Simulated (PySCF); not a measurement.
# C8H8: a tour of settings

Which settings matter for C8H8 (`C#CC(=C)[C@@H]1[C@@H]2C[C@@H]21`)?

The runs use PySCF 2.14.0, with density-fitted response routines of our own; the level of theory stands in each step. All values are computed, except where a source is named. Atoms are numbered from 0 throughout.

### 1 The molecule as given

16 atoms, charge 0, multiplicity 1; geometry from: GFN2-xTB.

Bonds of the start (Å): C0–C1 1.20, C1–C2 1.42, C2–C3 1.33, C2–C4 1.49, C4–C5 1.50, C5–C6 1.50, C6–C7 1.49, C7–C4 1.50, C7–C5 1.49, C0–H8 1.05, C3–H9 1.08, C3–H10 1.08, C4–H11 1.09, C5–H12 1.07, C6–H13 1.08, C6–H14 1.08, C7–H15 1.07.

### 2 Shielding tensors: PBE0/pcSseg-1

The job: settings as JSON, then the geometry in Å.

```
{"job": {"kind": "nmr", "xc": "PBE0", "basis": "pcSseg-1"}, "charge": 0, "multiplicity": 1}
C     -3.171086    -0.459093     0.016926
C     -2.060086    -0.118447     0.319218
C     -0.734519     0.248738     0.660376
C     -0.458264     1.411414     1.246446
C      0.302160    -0.778389     0.339001
C      1.729536    -0.419061     0.064443
C      1.482959     0.421730    -1.151234
C      0.877917    -0.939045    -1.038423
H     -4.147596    -0.742101    -0.242027
H     -1.229558     2.126030     1.478406
H      0.552458     1.671243     1.511573
H      0.129392    -1.710629     0.877196
H      2.640962    -0.751346     0.514922
H      2.305600     0.542180    -1.846084
H      0.847862     1.295873    -1.078550
H      0.924666    -1.790155    -1.683600
```

With the program's defaults for keys left out, this is: GIAO PBE0/pcSseg-1 NMR shielding, non-relativistic, gas phase.

The run is started by

```console
OMP_NUM_THREADS=1 python probes_run.py task.json out
```

One launch serves the whole session: the jobs run in the order shown.

Standard output:

```text
coarse grid: 13648 points
cycle   1  E = -308.9814961314  dE =  1.480e+00  |g| = 3.978e-01  |ddm| = 3.954e+00
cycle   2  E = -308.9904477606  dE = -8.952e-03  |g| = 3.692e-01  |ddm| = 9.517e-01
cycle   3  E = -309.0249868492  dE = -3.454e-02  |g| = 5.163e-02  |ddm| = 4.104e-01
cycle   4  E = -309.0253512823  dE = -3.644e-04  |g| = 3.271e-02  |ddm| = 7.478e-02
cycle   5  E = -309.0255932588  dE = -2.420e-04  |g| = 1.333e-02  |ddm| = 3.508e-02
cycle   6  E = -309.0256363220  dE = -4.306e-05  |g| = 3.324e-03  |ddm| = 1.299e-02
cycle   7  E = -309.0256387130  dE = -2.391e-06  |g| = 1.277e-03  |ddm| = 4.232e-03
final grid: 132640 points
cycle   8  E = -309.0755244725  dE = -4.428e-05  |g| = 8.665e-03  |ddm| = 6.087e-02
cycle   9  E = -309.0755101700  dE =  1.430e-05  |g| = 1.154e-02  |ddm| = 2.396e-02
cycle  10  E = -309.0755427757  dE = -3.261e-05  |g| = 2.957e-03  |ddm| = 1.391e-02
cycle  11  E = -309.0755448294  dE = -2.054e-06  |g| = 4.689e-04  |ddm| = 2.356e-03
cycle  12  E = -309.0755448770  dE = -4.754e-08  |g| = 1.745e-04  |ddm| = 5.913e-04
cycle  13  E = -309.0755448836  dE = -6.650e-09  |g| = 7.061e-05  |ddm| = 2.165e-04
cycle  14  E = -309.0755448850  dE = -1.351e-09  |g| = 1.147e-05  |ddm| = 9.223e-05
cycle  15  E = -309.0755448850  dE = -3.615e-11  |g| = 2.610e-06  |ddm| = 1.642e-05
converged SCF energy = -309.0755448850

GIAO shielding tensors (ppm)
atom      isotropic    diamagn.    paramagn.     s11        s22        s33       span
  0 C      100.060     258.767    -158.707     41.563     48.823    209.794    168.231
  1 C       97.782     250.563    -152.781     -7.326      0.493    300.179    307.504
  2 C       56.488     257.361    -200.873    -54.244     67.119    156.590    210.834
  3 C       52.834     248.936    -196.102    -69.209     71.017    156.693    225.902
  4 C      135.446     246.150    -110.704    122.034    129.204    155.100     33.066
  5 C      180.758     253.103     -72.345    144.169    191.226    206.880     62.711
  6 C      159.220     251.229     -92.010    136.451    165.336    175.872     39.421
  7 C      179.487     248.988     -69.501    150.020    186.217    202.225     52.205
  8 H       29.134      34.005      -4.871     24.822     25.212     37.369     12.547
  9 H       25.752      28.725      -2.973     22.096     24.769     30.390      8.294
 10 H       26.064      30.213      -4.149     21.591     24.510     32.092     10.501
 11 H       28.922      29.853      -0.932     23.000     27.302     36.463     13.463
 12 H       29.827      31.809      -1.982     23.583     26.080     39.818     16.235
 13 H       30.375      29.041       1.334     25.098     25.762     40.266     15.168
 14 H       30.760      30.944      -0.184     23.671     31.196     37.413     13.741
 15 H       29.610      31.323      -1.713     23.344     26.330     39.155     15.811
```

Run time: 27 s. Hardware: 1 thread of Intel Xeon 6975P-C, shared host; peak memory 0.79 GiB.

The references, computed at this level on geometries of the same kind, shield at (ppm): ¹H TMS 31.72, ¹³C TMS 186.9. Their shielding less the atom's gives the shift. The references are single molecules in the gas phase. Atoms listed in one row are averaged.

```tsv
atoms	environment	σ (ppm)	δ (ppm)	δ scaled to CDCl3
C3	terminal =CH2 carbon	52.8	134.1	129.0
C2	fully substituted alkene carbon	56.5	130.4	125.4
C1	alkyne carbon	97.8	89.1	85.1
C0	terminal alkyne carbon	100.1	86.9	82.9
C4	three-membered-ring carbon	135.4	51.5	48.3
C6	three-membered-ring carbon	159.2	27.7	25.1
C5, C7	three-membered-ring carbon	180.1	6.8	4.7
H9	hydrogen on a terminal =CH2 carbon	25.75	5.97	5.73
H10	hydrogen on a terminal =CH2 carbon	26.06	5.65	5.43
H11	hydrogen on a three-membered-ring carbon	28.92	2.80	2.74
H8	hydrogen on a terminal alkyne carbon	29.13	2.58	2.54
H12, H15	hydrogen on a three-membered-ring carbon	29.72	2.00	1.99
H13	hydrogen on a three-membered-ring carbon	30.38	1.34	1.37
H14	hydrogen on a three-membered-ring carbon	30.76	0.96	1.01
```

The scaled column applies a straight-line fit of computed shieldings to shifts measured in CDCl3 (root-mean-square error 0.16 ppm for H, 1.9 ppm for C).

The run also stored atomic charges by several schemes (e):

```tsv
atoms	Mulliken	IAO	Hirshfeld	ESP fit
C0	-0.37	-0.24	-0.11	-0.42
C1	0.44	-0.02	-0.04	-0.01
C2	-0.41	-0.01	0.01	0.25
C3	-0.01	-0.30	-0.08	-0.50
C4	-0.14	-0.12	-0.03	-0.30
C5, C7	-0.11	-0.16	-0.05	-0.07
C6	-0.14	-0.27	-0.08	-0.39
```

Mayer bond orders: C0–C1 2.37, C1–C2 1.01, C2–C3 1.95, C2–C4 1.00, C4–C5 0.99, C5–C6 0.98, C6–C7 0.98, C7–C4 0.97, C7–C5 0.77.

Ring of atoms C4, C5, C7: NICS(0) -46.6, NICS(1) -10.9, NICS(1)zz -19.9 ppm (means of both faces; NICS(1) differs between them: -14.2 and -7.6).

The two faces differ (NICS(1)zz -17.0 and -22.9 ppm).

In rings of three or four atoms NICS is ruled by the nearby σ bonds, so it says little on aromaticity.

Ring of atoms C5, C6, C7: NICS(0) -46.9, NICS(1) -10.8, NICS(1)zz -24.2 ppm (means of both faces; NICS(1) differs between them: -13.8 and -7.8).

In rings of three or four atoms NICS is ruled by the nearby σ bonds, so it says little on aromaticity.

### 3 TDDFT and polarisability: PBE0/def2-SVPD

Same as in step 2 but for these lines:

```diff
@@ -1,2 +1,2 @@
-{"job": {"kind": "nmr", "xc": "PBE0", "basis": "pcSseg-1"}, "charge": 0, "multiplicity": 1}
+{"job": {"kind": "uv", "xc": "PBE0", "basis": "def2-SVPD", "nstates": 6, "ntriplets": 2}, "charge": 0, "multiplicity": 1}
 C     -3.171086    -0.459093     0.016926
```

Method: TDDFT PBE0/def2-SVPD, vertical, gas phase, core orbitals frozen in the response.

Standard output:

```text
coarse grid: 13648 points
cycle   1  E = -308.8163067841  dE =  1.402e+00  |g| = 3.768e-01  |ddm| = 1.311e+01
cycle   2  E = -308.8240454167  dE = -7.739e-03  |g| = 3.507e-01  |ddm| = 2.703e+00
cycle   3  E = -308.8567729573  dE = -3.273e-02  |g| = 5.245e-02  |ddm| = 9.223e-01
cycle   4  E = -308.8571043640  dE = -3.314e-04  |g| = 3.700e-02  |ddm| = 1.775e-01
cycle   5  E = -308.8574291412  dE = -3.248e-04  |g| = 1.365e-02  |ddm| = 8.855e-02
cycle   6  E = -308.8574754446  dE = -4.630e-05  |g| = 3.017e-03  |ddm| = 3.378e-02
cycle   7  E = -308.8574775174  dE = -2.073e-06  |g| = 1.189e-03  |ddm| = 1.046e-02
final grid: 132640 points
cycle   8  E = -308.9064552640  dE = -4.800e-05  |g| = 8.198e-03  |ddm| = 2.505e-01
cycle   9  E = -308.9064428639  dE =  1.240e-05  |g| = 1.079e-02  |ddm| = 4.994e-02
cycle  10  E = -308.9064723704  dE = -2.951e-05  |g| = 2.712e-03  |ddm| = 2.723e-02
cycle  11  E = -308.9064741300  dE = -1.760e-06  |g| = 4.684e-04  |ddm| = 5.766e-03
cycle  12  E = -308.9064741789  dE = -4.890e-08  |g| = 1.724e-04  |ddm| = 1.422e-03
cycle  13  E = -308.9064741855  dE = -6.576e-09  |g| = 7.353e-05  |ddm| = 5.198e-04
cycle  14  E = -308.9064741870  dE = -1.514e-09  |g| = 1.191e-05  |ddm| = 2.276e-04
cycle  15  E = -308.9064741871  dE = -4.150e-11  |g| = 2.702e-06  |ddm| = 4.616e-05
converged SCF energy = -308.9064741871

Static polarisability (au): isotropic 87.696, principal 67.709 85.526 109.853

Singlet excitations
state   eV       nm        f      main configurations
  1   5.1970    238.6   0.00501   H-1->L 0.81, H-2->L 0.14
  2   5.6544    219.3   0.19397   H->L 0.77, H-2->L 0.10
  3   5.8083    213.5   0.03108   H-2->L 0.71, H-1->L 0.17
  4   6.3640    194.8   0.00053   H->L+1 0.38, H->L+2 0.36, H->L+4 0.20
  5   6.8536    180.9   0.02881   H-3->L 0.86
  6   6.9228    179.1   0.00272   H->L+1 0.46, H->L+2 0.24, H->L+3 0.20

Triplet excitations (Tamm-Dancoff, eV): 3.4443 4.9337
```

It took 29 s on 1 thread of Intel Xeon 6975P-C, shared host; peak memory 0.87 GiB.

Frontier orbitals and where they lie:

```tsv
orbital	eV	atoms
HOMO−3	-8.88	C4 21 %, C1 16 %, C7 15 %
HOMO−2	-8.10	C1 35 %, C0 35 %, C7 7 %
HOMO−1	-7.30	C5 25 %, C7 24 %, C6 9 %
HOMO	-6.97	C3 26 %, C0 23 %, C2 19 %
LUMO	-0.77	C3 30 %, C2 22 %, C0 16 %
LUMO+1	0.91	C0 13 %, C5 11 %, C1 10 %
LUMO+2	1.19	C0 25 %, C1 14 %, H15 11 %
```

With each of the 6 states as a Gaussian band of 0.4 eV half-width at 1/e, the curve within the window shown has maxima at 219 nm (ε 9,000), 181 nm (ε 1,300) L/(mol cm). Beyond the last state computed it falls off for lack of states. The curve at chosen wavelengths:

(nm, ε (L/mol/cm)): (172, 561), (176, 997), (180, 1265), (184, 1201), (188, 922), (192, 720), (196, 901), (199, 1441), (203, 2799), (207, 4758), (211, 6855), (215, 8440), (219, 9010), (223, 8463), (227, 7095), (231, 5382), (235, 3745), (239, 2424), (243, 1480), (246, 993), (250, 567), (254, 318), (258, 176), (262, 97), (266, 53), (270, 29)

Further results of this job:

```tsv
property	computed
dipole moment (D)	1.07
polarisability (Å³)	13.00
HOMO–LUMO gap (eV)	6.20
−ε(HOMO) (eV)	6.97
```

### 4 Indirect couplings: PBE0/6-31G*

Same as in step 3 but for these lines:

```diff
@@ -1,2 +1,2 @@
-{"job": {"kind": "uv", "xc": "PBE0", "basis": "def2-SVPD", "nstates": 6, "ntriplets": 2}, "charge": 0, "multiplicity": 1}
+{"job": {"kind": "j", "xc": "PBE0", "basis": "6-31G*"}, "charge": 0, "multiplicity": 1}
 C     -3.171086    -0.459093     0.016926
```

With the program's defaults for keys left out, this is: PBE0/6-31G* indirect spin-spin coupling, non-relativistic, gas phase.

Standard output:

```text
coarse grid: 13648 points
cycle   1  E = -309.1278349911  dE =  1.492e+00  |g| = 4.137e-01  |ddm| = 4.220e+00
cycle   2  E = -309.1410404654  dE = -1.321e-02  |g| = 3.632e-01  |ddm| = 9.645e-01
cycle   3  E = -309.1757761937  dE = -3.474e-02  |g| = 5.269e-02  |ddm| = 4.532e-01
cycle   4  E = -309.1762326375  dE = -4.564e-04  |g| = 3.044e-02  |ddm| = 8.214e-02
cycle   5  E = -309.1764399169  dE = -2.073e-04  |g| = 1.402e-02  |ddm| = 3.811e-02
cycle   6  E = -309.1764894534  dE = -4.954e-05  |g| = 2.934e-03  |ddm| = 1.499e-02
cycle   7  E = -309.1764912821  dE = -1.829e-06  |g| = 1.268e-03  |ddm| = 4.000e-03
final grid: 132640 points
cycle   8  E = -309.1064092287  dE = -3.576e-05  |g| = 8.770e-03  |ddm| = 3.554e-02
cycle   9  E = -309.1063977590  dE =  1.147e-05  |g| = 1.113e-02  |ddm| = 2.324e-02
cycle  10  E = -309.1064286081  dE = -3.085e-05  |g| = 3.105e-03  |ddm| = 1.409e-02
cycle  11  E = -309.1064309462  dE = -2.338e-06  |g| = 4.637e-04  |ddm| = 2.913e-03
cycle  12  E = -309.1064309957  dE = -4.945e-08  |g| = 1.516e-04  |ddm| = 6.321e-04
cycle  13  E = -309.1064310007  dE = -5.075e-09  |g| = 6.485e-05  |ddm| = 1.999e-04
cycle  14  E = -309.1064310019  dE = -1.182e-09  |g| = 1.017e-05  |ddm| = 8.505e-05
cycle  15  E = -309.1064310019  dE = -3.001e-11  |g| = 2.450e-06  |ddm| = 1.521e-05
converged SCF energy = -309.1064310019

Indirect spin-spin couplings (Hz)
  i      j    bonds     total        FC       PSO       DSO        SD
  0 C    1 C    1    183.258   178.218     4.934     0.106         -
  0 C    2 C    2      4.916     5.250    -0.213    -0.121         -
  0 C    3 C    3      8.782     9.422    -0.553    -0.087         -
  0 C    4 C    3      4.288     4.372    -0.043    -0.041         -
  0 C    5 C    4      0.895     0.900     0.064    -0.069         -
  0 C    6 C    5      0.197     0.207     0.033    -0.043         -
  0 C    7 C    4     -1.019    -0.993    -0.005    -0.021         -
  0 C    8 H    1    226.999   228.178    -1.744     0.564         -
  0 C    9 H    4     -2.797    -2.538    -0.108    -0.151         -
  0 C   10 H    4     -1.145    -0.917     0.181    -0.409         -
  0 C   11 H    4     -1.527    -1.482     0.080    -0.125         -
  1 C    2 C    1     96.441    98.334    -2.183     0.290         -
  1 C    3 C    2     -6.875    -7.055     0.196    -0.016         -
  1 C    4 C    2     -0.494    -0.524    -0.031     0.061         -
  1 C    5 C    3      4.504     4.546     0.014    -0.056         -
  1 C    6 C    4     -0.448    -0.452     0.019    -0.015         -
  1 C    7 C    3      1.694     1.672     0.002     0.020         -
  1 C    8 H    2     32.081    29.294     3.956    -1.170         -
  1 C    9 H    3      8.866     8.760    -0.002     0.108         -
  1 C   10 H    3     13.516    13.683     0.276    -0.443         -
  1 C   11 H    3      2.492     2.411    -0.036     0.118         -
  1 C   12 H    4      0.556     0.642     0.211    -0.296         -
  1 C   13 H    5     -0.212    -0.140     0.165    -0.237         -
  2 C    3 C    1     88.801    96.634    -8.046     0.213         -
  2 C    4 C    1     67.120    67.862    -1.055     0.314         -
  2 C    5 C    2      2.073     2.109    -0.054     0.018         -
  2 C    6 C    3      2.906     2.931    -0.070     0.044         -
  2 C    7 C    2     -3.266    -3.111    -0.178     0.022         -
  2 C    8 H    3      6.541     6.832     0.146    -0.437         -
  2 C    9 H    2     -6.162    -4.467    -1.326    -0.369         -
  2 C   10 H    2     -6.577    -4.826    -1.440    -0.311         -
  2 C   11 H    2     -1.368    -1.356    -0.048     0.036         -
  2 C   12 H    3     -0.949    -0.807     0.171    -0.312         -
  2 C   14 H    4      1.716     1.389    -0.145     0.472         -
  2 C   15 H    3     -0.801    -0.689     0.183    -0.294         -
  3 C    4 C    2     -1.967    -1.728    -0.232    -0.006         -
  3 C    5 C    3      2.406     2.477    -0.087     0.016         -
  3 C    7 C    3      5.573     5.495     0.136    -0.058         -
  3 C    8 H    4     -5.410    -5.006    -0.085    -0.319         -
  3 C    9 H    1    165.802   165.127    -0.049     0.724         -
  3 C   10 H    1    169.632   168.958    -0.096     0.771         -
  3 C   11 H    3      6.261     6.453     0.155    -0.347         -
  3 C   13 H    5     -0.259    -0.179     0.162    -0.241         -
  3 C   15 H    4      1.076     1.175     0.282    -0.381         -
  4 C    5 C    1     38.368    39.160    -1.047     0.255         -
  4 C    6 C    2     -3.600    -3.359    -0.254     0.012         -
  4 C    7 C    1     37.605    38.425    -1.074     0.254         -
  4 C    8 H    4     -2.334    -2.193     0.074    -0.215         -
  4 C    9 H    3      9.415     9.639     0.188    -0.412         -
  4 C   10 H    3      5.204     5.229    -0.143     0.119         -
  4 C   11 H    1    164.141   162.636     0.314     1.191         -
  4 C   12 H    2      2.275     2.475     0.167    -0.367         -
  4 C   13 H    3     13.359    13.643     0.284    -0.568         -
  4 C   14 H    3      6.146     6.160    -0.086     0.072         -
  4 C   15 H    2      1.613     1.842     0.132    -0.360         -
  5 C    6 C    1     32.511    33.187    -0.892     0.216         -
  5 C    7 C    1     -5.780    -5.393    -0.598     0.212         -
  5 C    8 H    5     -0.359    -0.253     0.144    -0.249         -
  5 C    9 H    4      0.245     0.382     0.152    -0.289         -
  5 C   11 H    2     -2.464    -2.317     0.027    -0.175         -
  5 C   12 H    1    198.174   197.169    -0.065     1.069         -
  5 C   13 H    2     -2.811    -2.656     0.091    -0.245         -
  5 C   14 H    2     -0.671    -0.712     0.291    -0.249         -
  5 C   15 H    2     -3.010    -2.869     0.379    -0.520         -
  6 C    7 C    1     34.008    34.839    -1.045     0.215         -
  6 C    8 H    6     -0.203    -0.127     0.102    -0.179         -
  6 C   10 H    5      0.342     0.267    -0.106     0.181         -
  6 C   11 H    3     10.369    10.645     0.324    -0.600         -
  6 C   12 H    2      2.283     2.515     0.224    -0.456         -
  6 C   13 H    1    159.157   157.724     0.542     0.890         -
  6 C   14 H    1    176.648   175.425     0.231     0.993         -
  6 C   15 H    2      2.476     2.749     0.192    -0.465         -
  7 C    8 H    5      0.477     0.554     0.051    -0.128         -
  7 C    9 H    4     -1.250    -1.150     0.227    -0.327         -
  7 C   10 H    4     -1.607    -1.579     0.181    -0.209         -
  7 C   11 H    2     -4.467    -4.323     0.003    -0.146         -
  7 C   12 H    2     -3.206    -3.083     0.390    -0.513         -
  7 C   13 H    2     -2.683    -2.495     0.061    -0.249         -
  7 C   14 H    2     -1.137    -1.195     0.307    -0.250         -
  7 C   15 H    1    200.550   199.636    -0.150     1.064         -
  8 H    9 H    5      1.176     1.681     0.280    -0.786         -
  8 H   10 H    5      0.814     1.465     0.671    -1.323         -
  8 H   11 H    5      0.426     0.819     0.331    -0.724         -
  8 H   12 H    6     -0.400    -0.018     0.556    -0.938         -
  8 H   13 H    7     -0.421    -0.077     0.451    -0.795         -
  8 H   14 H    7     -0.336    -0.067     0.278    -0.547         -
  8 H   15 H    6     -0.242     0.015     0.232    -0.489         -
  9 H   10 H    2     -3.486    -2.158     1.913    -3.241         -
  9 H   11 H    4     -2.765    -2.092     0.949    -1.622         -
  9 H   12 H    5     -0.713    -0.173     0.750    -1.290         -
  9 H   13 H    6     -0.392     0.069     0.661    -1.122         -
  9 H   14 H    6      0.162     0.207    -0.022    -0.023         -
 10 H   11 H    4     -2.995    -2.536     0.553    -1.012         -
 10 H   14 H    6      0.773     0.272    -1.020     1.521         -
 10 H   15 H    5     -0.190     0.294     0.934    -1.418         -
 11 H   12 H    3      1.550     1.961     0.283    -0.695         -
 11 H   13 H    4      3.151     3.922     1.398    -2.169         -
 11 H   14 H    4     -1.228    -0.434     1.263    -2.058         -
 11 H   15 H    3      2.375     2.744     0.231    -0.600         -
 12 H   13 H    3      1.878     2.385     0.363    -0.871         -
 12 H   14 H    3     -1.539    -0.541     1.448    -2.446         -
 12 H   15 H    3      7.357     8.156     0.776    -1.574         -
 13 H   14 H    2     -5.134    -4.006     1.469    -2.597         -
 13 H   15 H    3      1.791     2.318     0.367    -0.895         -
 14 H   15 H    3     -1.570    -0.571     1.424    -2.423         -
```

It took 16 s on 1 thread of Intel Xeon 6975P-C, shared host; peak memory 0.77 GiB.

The basis is not made for couplings: without tight functions at the nuclei these values are rough.

A choice of the couplings up to four bonds, sorted by the number of bonds, with means over like pairs; isotopes 13C, 1H:

```tsv
pair	bonds	J (Hz)	Fermi contact (Hz)	dihedral (°)
C0–H8	1	227.0	228.2	–
C5–H12	1	199.4	198.4	–
C0–C1	1	183.3	178.2	–
C6–H14	1	176.6	175.4	–
C3–H10	1	169.6	169.0	–
C3–H9	1	165.8	165.1	–
C4–H11	1	164.1	162.6	–
C6–H13	1	159.2	157.7	–
C1–C2	1	96.4	98.3	–
C1–H8	2	32.1	29.3	–
C1–C3	2	-6.9	-7.1	–
C2–H10	2	-6.6	-4.8	–
C2–H9	2	-6.2	-4.5	–
H13–H14	2	-5.1	-4.0	–
C0–C2	2	4.9	5.2	–
C4–C6	2	-3.6	-3.4	–
H9–H10	2	-3.5	-2.2	–
C5–H11	2	-3.5	-3.3	–
C1–H10	3	13.5	13.7	179
C4–H13	3	13.4	13.6	–
C6–H11	3	10.4	10.6	–
C4–H9	3	9.4	9.6	-179
C1–H9	3	8.9	8.8	-1
C0–C3	3	8.8	9.4	–
H12–H15	3	7.4	8.2	1
C2–H8	3	6.5	6.8	–
C3–H11	3	6.3	6.5	117
C3–H8	4	-5.4	-5.0	–
H11–H13	4	3.2	3.9	–
H10–H11	4	-3.0	-2.5	–
C0–H9	4	-2.8	-2.5	–
H9–H11	4	-2.8	-2.1	–
C4–H8	4	-2.3	-2.2	–
C2–H14	4	1.7	1.4	–
C0–H11	4	-1.5	-1.5	–
H11–H14	4	-1.2	-0.4	–
```

The spin-dipole term was not solved, so all couplings lack that part.

Joined with the shifts from before (PBE0/pcSseg-1, scaled to CDCl3), the couplings predict the line list below for 400 MHz.

¹H NMR δ 5.73 (ddd, J = 3.5, 2.8, 1.2 Hz, 1H), 5.43 (t, J = 3.2 Hz, 1H), 2.74 (qtd, J = 3.0, 2.0, 1.2 Hz, 1H), 2.54 (d, J = 1.2 Hz, 1H), 1.99 (q, J = 1.8 Hz, 2H), 1.37 (ddt, J = 5.1, 3.2, 1.8 Hz, 1H), 1.01 (dq, J = 5.1, 1.4 Hz, 1H). The letters are first-order; like nuclei with unlike couplings give more lines.

(Part 1 of 2 ends here.)
